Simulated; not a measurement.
# ScBe5Mo: a trial structure relaxed, part 2 of 2

Aim: relax ScBe5Mo from this start, TbIn5Rh type (P4/mmm, No. 123), and see where it ends.

DFT PBE, scalar-relativistic, plane waves, PAW.

## (4) Full relaxation

Contents of input.yaml:

```yaml
crystal:
  lattice:
    - [3.5082220231, 0.0, 0.0]
    - [0.0, 3.5082220231, 0.0]
    - [0.0, 0.0, 7.1781102883]
  atoms:
    - { symbol: Sc, position: [0.0, 0.0, 0.0] }
    - { symbol: Be, position: [0.5, 0.5, 0.0] }
    - { symbol: Be, position: [0.0, 0.5, 0.2673187042] }
    - { symbol: Be, position: [0.5, 0.0, 0.2673187042] }
    - { symbol: Be, position: [0.0, 0.5, 0.7326812958] }
    - { symbol: Be, position: [0.5, 0.0, 0.7326812958] }
    - { symbol: Mo, position: [0.0, 0.0, 0.5] }
basis:
  ecutwfc: 420
kpoints:
  mp_grid: { grid: [10, 10, 6] }
hamiltonian:
  xc: pbe
scf:
  occupations: { method: gaussian, width: 0.1 }
output:
  forces: true
  stress: true
  eigenvalues: true
relax:
  adjacent_minimum: "off"
  f_tol: 0.01
  max_steps: 80
  cell: { stress_tol: 0.05 }
```

On the command line:

```console
$ dft run input.yaml --threads 1 --pin off --max-ram 2560MiB --backend cpu --events-out ev --progress --plain --runs-dir out
```

What it wrote, cut to the lines that bear on the results:

```text
Warning: RAYON_NUM_THREADS=1 ignored (pool sized by the plan → 1); use --threads N
[...]
Pseudopotentials: kind: paw
Pseudopotential: Sc, paw, valence charge 11, recommended cutoff 420 eV (normal), Sc.paw
Pseudopotential: Be, paw, valence charge 2, recommended cutoff 420 eV (normal), Be.paw
Pseudopotential: Mo, paw, valence charge 14, recommended cutoff 420 eV (normal), Mo.paw
Functional definition: PBE
[...]
Crystal: 7 atoms, lattice volume = 88.345 Å³
Basis set: ecut = 420 eV, 1731 PW (Γ), exchange–correlation on 48×48×96 points (8 copies of the dense FFT grid, shifted against one another)
Bands: 25, of which v1, the nominal top of the filled ones, is band 18 counted from 1 (17 counted from 0)
Symmetry: 16 space group operations
Space group: P4/mmm (ITA 123), of the structure as read, at distance tolerance 4.5e-5 Å
k-points: 84 of 600
[...]
[... band rows left out ...]
[...]
--- Relaxed structure (3 steps of the walk, 3 accepted, 1 SCFs on fresh bases) ---
  F+E_penalty+E_count = -7552.75654427 eV   max|allowed force component| = 2.877e-3 eV/Å   (the final SCF, on the basis selected at the relaxed cell)
  cell:  # Å, volume = 88.1354 Å³
    - [3.4932425987887537, 7.585242526140624e-35, 0.0]
    - [2.2755727578421873e-34, 3.4932425987887537, 0.0]
    - [0.0, 0.0, 7.22258855192549]
  atoms:
    - { symbol: Sc, position: [5.514268575896047e-36, -7.35235810119473e-37, -3.2366323117083545e-20] }
    - { symbol: Be, position: [0.49999999999999994, 0.49999999999999994, -3.2366323117083545e-20] }
    - { symbol: Be, position: [-3.492370098067497e-36, 0.49999999999999994, 0.26616347312866223] }
    - { symbol: Be, position: [0.49999999999999994, 1.2253930168657875e-37, 0.26616347312866223] }
    - { symbol: Be, position: [-6.923470545291707e-36, 0.49999999999999994, 0.7338365268713378] }
    - { symbol: Be, position: [0.49999999999999994, 1.2253930168657875e-37, 0.7338365268713378] }
    - { symbol: Mo, position: [5.514268575896046e-36, -3.0634825421644716e-37, 0.5] }
```

Run time: 45 s. Hardware: 1 thread of Arm Neoverse V2, shared host; peak memory 0.46 GiB.

Relaxation path:

| step | E - E(step 1) (eV/cell) | largest force component (eV/Å) | pressure (GPa) | volume (Å³) |
| --- | --- | --- | --- | --- |
| 1 | 0.0000 | 0.0513 | 0.07 | 88.35 |
| 2 | -0.0022 | 0.0068 | -0.12 | 88.30 |
| 3 | -0.0024 | 0.0029 | 0.03 | 88.14 |
| 4 | -0.0023 | 0.0029 | 0.03 | 88.14 |

Step 1 is the start. Step 4 repeats the geometry before it on a plane-wave basis chosen anew for that cell, so its energy need not be comparable with the rows above.

|  | before | after | change |
| --- | --- | --- | --- |
| a (Å) | 3.508 | 3.493 | -0.4 % |
| b (Å) | 3.508 | 3.493 | -0.4 % |
| c (Å) | 7.178 | 7.223 | +0.6 % |
| volume (Å³/atom) | 12.62 | 12.59 | -0.2 % |
| shortest distance (Å) | 2.422 | 2.430 | +0.3 % |
| space group (0.01 Å) | P4/mmm | P4/mmm | same |

Forces and stress were held to the start's 16 operations: a distortion of lower symmetry was not tested.

## (5) A further run, with the input changed

Contents of input.yaml:

```yaml
crystal:
  lattice:
    - [3.4932425988, 0.0, 0.0]
    - [0.0, 3.4932425988, 0.0]
    - [0.0, 0.0, 7.2225885519]
  atoms:
    - { symbol: Sc, position: [0.0, 0.0, 0.0] }
    - { symbol: Be, position: [0.5, 0.5, 0.0] }
    - { symbol: Be, position: [0.0, 0.5, 0.2661634731] }
    - { symbol: Be, position: [0.5, 0.0, 0.2661634731] }
    - { symbol: Be, position: [0.0, 0.5, 0.7338365269] }
    - { symbol: Be, position: [0.5, 0.0, 0.7338365269] }
    - { symbol: Mo, position: [0.0, 0.0, 0.5] }
basis:
  ecutwfc: 420
kpoints:
  mp_grid: { grid: [10, 10, 6] }
hamiltonian:
  xc: pbe
scf:
  occupations: { method: fermi_dirac, width: 0.3 }
  n_extra_bands: 0
  max_iter: 50
output:
  forces: true
  eigenvalues: true
  stress: true
```

On the command line:

```console
$ dft run input.yaml --threads 1 --pin off --max-ram 2560MiB --backend cpu --events-out ev --progress --plain --runs-dir out
```

What it wrote:

```text
Error: inconsistent input (scf.n_extra_bands, scf.occupations.method): n_bands = 18 leaves no empty band above the 18 bands per channel that the deck's 35 electrons occupy, and the occupations search for the Fermi level (a smearing at a finite width, or tetrahedra): a level found among occupied bands alone can fill a metal as an insulator; raise scf.n_extra_bands until at least 19 bands are solved (omitted, it auto-derives to 27) (see scf.n_extra_bands in the input reference)
```

Wall time 0.07 s (1 thread of Arm Neoverse V2, shared host); peak memory 0.074 GiB.

## (6) Reading the log

The program refused the input before any cycle. It says: «inconsistent input (scf.n_extra_bands, scf.occupations.method): n_bands = 18 leaves no empty band above the 18 bands per channel that the deck's 35 electrons occupy ...»

Look at the input: scf.occupations.method is fermi_dirac; scf.occupations.width is 0.3; scf.n_extra_bands is 0. The band count leaves no room above the highest filled state.


## (7) Results

The summary covers parts 1 to 2. Changes of volume or cell count from the first structure of part 1.

Formation energies count from the elements, computed with the same settings in runs not shown here.

```
                          quantity                                                                      value
                              cell  a = 3.493 Å, b = 3.493 Å, c = 7.223 Å, α = 90.00°, β = 90.00°, γ = 90.00°
                       space group                                                           P4/mmm (No. 123)
                            volume                                                              12.59 Å³/atom
                   gap on the mesh                                                               none (metal)
formation energy from the elements                                                             +0.416 eV/atom
```

**Reading.** The space group stayed P4/mmm, and from the first guess the volume went from 10.30 to 12.59 Å³/atom. The formation energy of +0.42 eV/atom is positive, so the elements lie lower than this structure; another structure of the compound can lie lower.
